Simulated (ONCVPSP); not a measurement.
# Pseudopotential generation for Lu: ONCV, PBE

Aim: build the potential from the settings below, then test how well it stands in for the atom: other configurations, scattering, ghost states and the plane-wave cutoff that it needs.

Method: ONCVPSP 4.0.1.1 (patched build), PBE, scalar-relativistic.

**1. Settings**

The settings as typed:

```
element                 : lutetium (Lu, Z = 71)
type                    : optimised norm-conserving Vanderbilt (ONCV)
frozen core             : [Kr] 4d10
valence charge          : 25
reference configuration : 4f14 5s2 5p6 5d1 6s1 6p1
partial waves           : 5s+6s: rc 1.75 bohr, ncon 4, nbas 8, qcut 7.1 1/bohr, 2 projectors; 5p+6p: rc 2.20 bohr, ncon 3, nbas 6, qcut 4.9 1/bohr, 2 projectors; 5d: rc 2.30 bohr, ncon 3, nbas 7, qcut 3.8 1/bohr, 2 projectors, debl 1.5 Ha; 4f: rc 0.85 bohr, ncon 3, nbas 8, qcut 20.3 1/bohr, local
local potential         : the f channel
core correction         : not asked for
```

An earlier all-electron run gives the scale for the radii.

All-electron outer shells of the reference configuration (PBE, scalar-relativistic, ld1.x):

| shell | level (eV) | outermost node (bohr) | outermost maximum (bohr) |
| --- | --- | --- | --- |
| 4p | -359.63 | 0.25 | 0.47 |
| 4d | -193.37 | 0.23 | 0.48 |
| 5s | -62.53 | 0.57 | 1.04 |
| 5p | -33.12 | 0.61 | 1.19 |
| 4f | -11.08 | – | 0.47 |
| 6s | -5.50 | 1.41 | 3.00 |
| 5d | -2.84 | 0.68 | 1.80 |
| 6p | -1.98 | 1.72 | 4.21 |

**2. Generating the potential**

Lu.dat reads:

```
# ATOM AND REFERENCE CONFIGURATION
# atsym  z   nc   nv     iexc    psfile
  Lu 71.00    9    6        4      upf
#
#   n    l    f
    1    0    2.00
    2    0    2.00
    2    1    6.00
    3    0    2.00
    3    1    6.00
    3    2   10.00
    4    0    2.00
    4    1    6.00
    4    2   10.00
    4    3   14.00
    5    0    2.00
    5    1    6.00
    5    2    1.00
    6    0    1.00
    6    1    1.00
#
# PSEUDOPOTENTIAL AND OPTIMIZATION
# lmax
    3
#
#   l,   rc,      ep,       ncon, nbas, qcut
    0    1.75    0.00    4    8    7.10
    1    2.20    0.00    3    6    4.90
    2    2.30    0.00    3    7    3.80
    3    0.85    0.00    3    8   20.30
#
# LOCAL POTENTIAL
# lloc, lpopt,  rc(5),   dvloc0
    3    5    0.85    0.00
#
# VANDERBILT-KLEINMAN-BYLANDER PROJECTORs
# l, nproj, debl
    0    2    0.60
    1    2    0.80
    2    2    1.50
    3    0    2.00
#
# MODEL CORE CHARGE
# icmod, fcfact, rcfact
    0    0.00    0.00
#
# LOG DERIVATIVE ANALYSIS
# epsh1, epsh2, depsh
   -4.00    5.00    0.02
#
# OUTPUT GRID
# rlmax, drl
    6.00    0.01
#
# TEST CONFIGURATIONS
# ncnf
    4
# nvcnf
#   n    l    f
    6
    4    3   14.00
    5    0    2.00
    5    1    6.00
    5    2    1.00
    6    0    2.00
    6    1    0.00
#
    6
    4    3   14.00
    5    0    2.00
    5    1    6.00
    5    2    1.00
    6    0    1.00
    6    1    0.00
#
    6
    4    3   14.00
    5    0    2.00
    5    1    6.00
    5    2    1.00
    6    0    0.00
    6    1    0.00
#
    6
    4    3   14.00
    5    0    2.00
    5    1    6.00
    5    2    0.00
    6    0    0.00
    6    1    0.00
#
```

Launch:

```console
oncvpsp.x < Lu.dat > Lu.out
```

What the program wrote to Lu.out (without the consistency checks and plot data):

```text
ONCVPSP  (Optimized Norm-Conservinng Vanderbilt PSeudopotential)
scalar-relativistic version 4.0.1.1, modified

#   n    l    f        energy (Ha)
    1    0    2.00    -2.3243222E+03
    2    0    2.00    -3.9569552E+02
    2    1    6.00    -3.4808066E+02
    3    0    2.00    -8.9714910E+01
    3    1    6.00    -7.5428890E+01
    3    2   10.00    -5.8290905E+01
    4    0    2.00    -1.7902712E+01
    4    1    6.00    -1.3216135E+01
    4    2   10.00    -7.1060670E+00
    4    3   14.00    -4.0699771E-01
    5    0    2.00    -2.2978149E+00
    5    1    6.00    -1.2170971E+00
    5    2    1.00    -1.0452244E-01
    6    0    1.00    -2.0226308E-01
    6    1    1.00    -7.2828014E-02

Reference configufation results
  iterations    39
  all-electron total energy (Ha)   -1.45632186D+04

Begin loop to  construct optimized pseudo wave functions
and semi-local pseudopoentials for all angular momenta

Calculating optimized projector #   1

 for l=   0

    Fraction of norm inside rc  0.918597
    Optimizing pswf for qcut=   7.10 a_B^-1,  ecut=  25.19 Ha
    Residual kinetic energy error=  3.29D-06 Ha

    Energy error per electron        Cutoff
         Ha          eV             Ha
         0.01000     0.27211       14.02
         0.00100     0.02721       18.21
         0.00010     0.00272       21.32
         0.00001     0.00027       23.77

Calculating optimized projector #   2

 for l=   0

    Fraction of norm inside rc  0.045899
    Optimizing pswf for qcut=   7.10 a_B^-1,  ecut=  25.19 Ha
    Residual kinetic energy error=  2.04D-06 Ha

    Energy error per electron        Cutoff
         Ha          eV             Ha
         0.01000     0.27211       10.52
         0.00100     0.02721       16.15
         0.00010     0.00272       20.15
         0.00001     0.00027       23.17

Calculating optimized projector #   1

 for l=   1

    Fraction of norm inside rc  0.931492
    Optimizing pswf for qcut=   4.89 a_B^-1,  ecut=  11.97 Ha
    Residual kinetic energy error=  1.45D-05 Ha

    Energy error per electron        Cutoff
         Ha          eV             Ha
         0.01000     0.27211        7.10
         0.00100     0.02721        9.06
         0.00010     0.00272       10.85
         0.00001     0.00027       12.49

Calculating optimized projector #   2

 for l=   1

    Fraction of norm inside rc  0.030477
    Optimizing pswf for qcut=   4.89 a_B^-1,  ecut=  11.97 Ha
    Residual kinetic energy error=  1.29D-06 Ha

    Energy error per electron        Cutoff
         Ha          eV             Ha
         0.01000     0.27211        4.63
         0.00100     0.02721        7.02
         0.00010     0.00272        8.93
         0.00001     0.00027       10.74

   Wellstate for l =  2  n =  7
     eigenvalue =   1.3955
     asymptotic potential =   1.8955
     half-point radius =  4.9421

Calculating optimized projector #   1

 for l=   2

    Fraction of norm inside rc  0.461912
    Optimizing pswf for qcut=   3.79 a_B^-1,  ecut=   7.19 Ha
    Residual kinetic energy error=  3.37D-03 Ha

    Energy error per electron        Cutoff
         Ha          eV             Ha
         0.01000     0.27211        6.12
         0.00100     0.02721       13.03
         0.00010     0.00272       36.62
         0.00001     0.00027       73.68

Calculating optimized projector #   2

 for l=   2

    Fraction of norm inside rc  0.127954
    Optimizing pswf for qcut=   3.79 a_B^-1,  ecut=   7.19 Ha
    Residual kinetic energy error=  1.49D-02 Ha

    Energy error per electron        Cutoff
         Ha          eV             Ha
         0.01000     0.27211        7.56
         0.00100     0.02721       13.42
         0.00010     0.00272       28.82
         0.00001     0.00027       42.94

Calculating optimized projector #   1

 for l=   3

    Fraction of norm inside rc  0.722852
    Optimizing pswf for qcut=  20.28 a_B^-1,  ecut= 205.70 Ha
    Residual kinetic energy error=  7.42D-06 Ha

    Energy error per electron        Cutoff
         Ha          eV             Ha
         0.01000     0.27211      150.94
         0.00100     0.02721      171.32
         0.00010     0.00272      186.74
         0.00001     0.00027      203.55

Construct Vanderbilt / Kleinmman-Bylander projectors

B matrix Hermiticity error, ll=   0
   1   2    2.2159E-04

  Orthonormal projector coefficients  3.6670E+01  1.9175E+00

B matrix Hermiticity error, ll=   1
   1   2    6.5865E-05

  Orthonormal projector coefficients  2.6660E+01  7.0663E-01

B matrix Hermiticity error, ll=   2
   1   2   -8.9475E-05

  Orthonormal projector coefficients  1.1273E+01 -2.9096E+00

Pseudoatom total energy -270.327266

Diagnostic tests using Vanderbilt-Kleinman-Bylander pseudopotentials
  1 or more projectors used as specified by nproj input data

   l    rcore       rmatch      e in        delta e   norm test  slope test

   0   1.7527405   1.8059575  -2.2978149   0.0000002   1.0001635   1.0001606
   0   1.7527405   1.8059575  -0.2022631   0.0000032   1.0000423   1.0000363

   1   2.2000922   2.2668917  -1.2170971  -0.0000054   1.0001145   1.0001121
   1   2.2000922   2.2668917  -0.0728280   0.0000020   1.0000491   1.0000221

   2   2.3079411   2.3780152  -0.1045224  -0.0000702   0.9999123   0.9989308
   2   2.3079411   2.3780152   1.3954776   0.0000627   1.0001921   1.0001921

   3   0.8549878   0.8809471  -0.4069977   0.0000314   1.0000076   0.9999126

 Testing for bound ghosts
   n   l    E NL Schr. Eq   E Basis Diag.   E Cutoff

       0                      -37.120797     85.94  WARNING - GHOST(-)
   1   0       -2.297815       -2.296023     85.94
   2   0       -0.202260       -0.135049     85.94

       1                      -15.505872     32.29  WARNING - GHOST(-)
   2   1       -1.217103       -1.208972     32.29
   3   1       -0.072826       -0.011637     32.29

       2                       -9.576478     48.33  WARNING - GHOST(-)
   3   2       -0.104593       -0.098580     48.33

 Testing for highly-localized positive-energy ghosts
       l    <radius>/rc     E Basis Diag.   E Cutoff

       0        0.579899        4.703033     85.94  WARNING - GHOST(+)

Test configuration 0

   n   l     f        eae           eps        diff
   1   0  2.0000-2324.32215671
   2   0  2.0000 -395.69552332
   2   1  6.0000 -348.08066264
   3   0  2.0000  -89.71490976
   3   1  6.0000  -75.42889021
   3   2 10.0000  -58.29090523
   4   0  2.0000  -17.90271175
   4   1  6.0000  -13.21613482
   4   2 10.0000   -7.10606703
   4   3 14.0000   -0.40699771   -0.40696629    3.14D-05
   5   0  2.0000   -2.29781486   -2.29781470    1.60D-07
   5   1  6.0000   -1.21709715   -1.21710259   -5.44D-06
   5   2  1.0000   -0.10452244   -0.10459262   -7.02D-05
   6   0  1.0000   -0.20226308   -0.20225983    3.25D-06
   6   1  1.0000   -0.07282801   -0.07282604    1.97D-06

    Total energies and differences
      AE_ref= -1.45632186D+04  AE_tst= -1.45632186D+04  dif=  0.00D+00
      PS_ref= -2.70327266D+02  PS_tst= -2.70327266D+02  dif=  2.27D-13
      PSP excitation error= -2.27D-13

Test configuration 1

   n   l     f        eae           eps        diff
   1   0  2.0000-2324.26820613
   2   0  2.0000 -395.64221708
   2   1  6.0000 -348.02734846
   3   0  2.0000  -89.66179606
   3   1  6.0000  -75.37577554
   3   2 10.0000  -58.23778677
   4   0  2.0000  -17.84942303
   4   1  6.0000  -13.16281919
   4   2 10.0000   -7.05274527
   4   3 14.0000   -0.35366993   -0.35316892    5.01D-04
   5   0  2.0000   -2.24388440   -2.24378071    1.04D-04
   5   1  6.0000   -1.16354316   -1.16352695    1.62D-05
   5   2  1.0000   -0.06429442   -0.06432139   -2.70D-05
   6   0  2.0000   -0.17122821   -0.17122803    1.88D-07

    Total energies and differences
      AE_ref= -1.45632186D+04  AE_tst= -1.45633443D+04  dif= -1.26D-01
      PS_ref= -2.70327266D+02  PS_tst= -2.70452969D+02  dif= -1.26D-01
      PSP excitation error=  2.93D-05

Test configuration 2

   n   l     f        eae           eps        diff
   1   0  2.0000-2324.51635311
   2   0  2.0000 -395.88900639
   2   1  6.0000 -348.27421229
   3   0  2.0000  -89.90819034
   3   1  6.0000  -75.62217856
   3   2 10.0000  -58.48417305
   4   0  2.0000  -18.09594391
   4   1  6.0000  -13.40936529
   4   2 10.0000   -7.29926503
   4   3 14.0000   -0.60010037   -0.60068593   -5.86D-04
   5   0  2.0000   -2.49061525   -2.49094098   -3.26D-04
   5   1  6.0000   -1.41031480   -1.41055442   -2.40D-04
   5   2  1.0000   -0.28920603   -0.28933593   -1.30D-04
   6   0  1.0000   -0.37522948   -0.37522306    6.41D-06

    Total energies and differences
      AE_ref= -1.45632186D+04  AE_tst= -1.45630736D+04  dif=  1.45D-01
      PS_ref= -2.70327266D+02  PS_tst= -2.70182181D+02  dif=  1.45D-01
      PSP excitation error= -4.87D-05

Test configuration 3

   n   l     f        eae           eps        diff
   1   0  2.0000-2324.81237825
   2   0  2.0000 -396.18303970
   2   1  6.0000 -348.56837581
   3   0  2.0000  -90.20111884
   3   1  6.0000  -75.91512588
   3   2 10.0000  -58.77716856
   4   0  2.0000  -18.38923957
   4   1  6.0000  -13.70277486
   4   2 10.0000   -7.59274822
   4   3 14.0000   -0.89339711   -0.89512599   -1.73D-03
   5   0  2.0000   -2.78461510   -2.78537015   -7.55D-04
   5   1  6.0000   -1.70270275   -1.70321401   -5.11D-04
   5   2  1.0000   -0.55354634   -0.55381645   -2.70D-04

    Total energies and differences
      AE_ref= -1.45632186D+04  AE_tst= -1.45625856D+04  dif=  6.33D-01
      PS_ref= -2.70327266D+02  PS_tst= -2.69694009D+02  dif=  6.33D-01
      PSP excitation error= -2.27D-04

Test configuration 4

psatom: WARNING lschvkbb convergence error n,l,iter=   3   1   5
ea(ii),et,emin,emax -8.600151E-02 -9.460166E-02 -9.460166E-02 -9.460166E-02
run_config: WARNING for fully non-local PS atom, stg. 1
 WARNING no output for configuration 5
```

Run time: 7.2 s. Hardware: 1 thread of Neoverse-N1, shared host.

All-electron and pseudo partial waves u(r) = r·R(r), from the program's wave files:

```tsv
r (bohr)	5p AE	5p PS
0.115	0.2218	0.0225
0.230	0.0687	0.0878
0.345	-0.4302	0.1893
0.460	-0.4334	0.3158
0.575	-0.1157	0.4543
0.690	0.2645	0.5912
0.805	0.5809	0.7143
0.920	0.7985	0.8137
1.035	0.9227	0.8829
1.150	0.9725	0.9190
1.265	0.9686	0.9229
1.380	0.9289	0.8983
1.495	0.8670	0.8509
1.610	0.7935	0.7873
1.725	0.7155	0.7145
1.840	0.6377	0.6384
1.955	0.5632	0.5638
2.070	0.4938	0.4939
2.185	0.4305	0.4304
2.300	0.3735	0.3734
2.415	0.3227	0.3227
2.530	0.2780	0.2779
2.645	0.2387	0.2387
2.760	0.2046	0.2046
2.875	0.1750	0.1750
2.990	0.1495	0.1495
```

**3. The configuration tests of the same run**

1 test gave no usable energy difference (4f14 5s2 5p6 5d0 6s0 6p0).

The tests as a table, with energies relative to 4f14 5s2 5p6 5d1 6s1 6p1.

| valence configuration | charge | ΔE all-electron (eV) | error AE − PS (meV) |
| --- | --- | --- | --- |
| 4f14 5s2 5p6 5d1 6s2 6p0 | 0 | -3.420 | +0.8 |
| 4f14 5s2 5p6 5d1 6s1 6p0 | +1 | 3.947 | -1.3 |
| 4f14 5s2 5p6 5d1 6s0 6p0 | +2 | 17.226 | -6.2 |

**4. Scattering by logarithmic derivatives**

Taken from the files of the generation run. The phase is arctan(r·R′/R) of the radial function R, unwrapped, with energies in Ha. A pole is an energy at which the radial function vanishes at the test radius. The pseudo phase is shifted by a multiple of π to meet the all-electron one at the reference energy. Levels narrower than the energy grid can be missing from the poles. The last column is the largest difference on the grid between −0.5 and +0.5 Ha.

| channel | radius (bohr) | reference (Ha) | poles AE | poles PS | window around the reference with phases within 0.05 rad (Ha) | largest difference near zero (rad) |
| --- | --- | --- | --- | --- | --- | --- |
| s | 1.77 | -0.20 | -1.75 | -1.75, 4.46 | below 4.1 | 0.000 |
| p | 2.23 | -0.07 | -0.95, 4.00 | -0.95, 3.81 | below 4.8 | 0.000 |
| d | 2.34 | -0.10 | 0.63 | 0.63 | the whole range | 0.000 |
| f | 0.87 | -0.41 | 2.09 | 2.40 | -2.0 to 3.5 | 0.004 |

Phases (rad) along the scan:

```tsv
E (Ha)	f AE	f PS	s AE	s PS
-3.98	0.743	0.800	1.139	1.139
-3.50	0.605	0.670	0.967	0.967
-3.02	0.413	0.484	0.364	0.364
-2.54	0.146	0.217	-1.022	-1.022
-2.06	-0.189	-0.135	-1.460	-1.460
-1.58	-0.537	-0.510	-1.615	-1.615
-1.10	-0.832	-0.824	-1.709	-1.709
-0.62	-1.050	-1.050	-1.790	-1.790
-0.14	-1.208	-1.207	-1.881	-1.881
0.34	-1.323	-1.319	-2.009	-2.009
0.82	-1.411	-1.402	-2.228	-2.229
1.30	-1.481	-1.466	-2.683	-2.688
1.78	-1.538	-1.517	-3.455	-3.471
2.26	-1.588	-1.559	-4.019	-4.035
2.74	-1.632	-1.596	-4.284	-4.300
3.22	-1.672	-1.628	-4.421	-4.441
3.70	-1.710	-1.656	-4.504	-4.532
4.18	-1.748	-1.683	-4.561	-4.616
4.66	-1.786	-1.708	-4.602	-5.484
```

**5. Convergence and ghost test**

Read off the output, the cutoffs (Ha) at which the residual kinetic energy of the hardest occupied pseudo-wave falls to 1 and 0.1 mHa per electron: 171 Ha and 187 Ha.

The program's own ghost test: GHOST(-) flagged for s at -1010.1 eV, p at -421.9 eV, d at -260.6 eV; GHOST(+) flagged for s at 128.0 eV.

Cutoff (Ha) at which the first wave of each channel reaches a given error (Ha per electron):

```tsv
error	s	p	d	f
1.0e-02	14.0	7.1	6.1	150.9
3.2e-03	16.2	8.2	7.4	162.5
1.0e-03	18.2	9.1	13.0	171.3
3.2e-04	19.8	10.0	30.8	179.6
1.0e-04	21.3	10.9	36.6	186.7
3.2e-05	22.5	11.7	49.7	194.0
1.0e-05	23.8	12.5	73.7	203.6
```

**6. What came out**

| quantity | value |
| --- | --- |
| cutoffs for 1 and 0.1 mHa per electron, occupied waves | 171 Ha and 187 Ha |
| bound ghosts | s at -1010.11 eV, p at -421.94 eV, d at -260.59 eV |
| GHOST(+) flags | s at 128 eV |
| largest test error (AE − PS) | -6.2 meV, for 4f14 5s2 5p6 5d1 6s0 6p0 (1 test unsolved) |
| largest phase difference near zero energy, channels read | 0.004 rad |

What this shows: It has a bound ghost (s, p, d), a state that the atom doesn't have, and that rules the file out. By total energies transferability is good where solved: the largest error is 6.2 meV on 17.2 eV, for 4f14 5s2 5p6 5d1 6s0 6p0. Atomic tests can pass in spite of a ghost, since they solve only for the levels asked. Of the tests 1 gave no usable energy difference, which is a warning in itself. It counts as very hard, with 171 Ha needed at the looser tolerance. At the looser tolerance the 4f wave is the slowest; 5s needs 18 Ha. Near zero energy the phases of the channels with partial waves agree within 0.004 rad. The program also flags highly localised states, GHOST(+) (s). All of this concerns the isolated atom, not yet a solid.
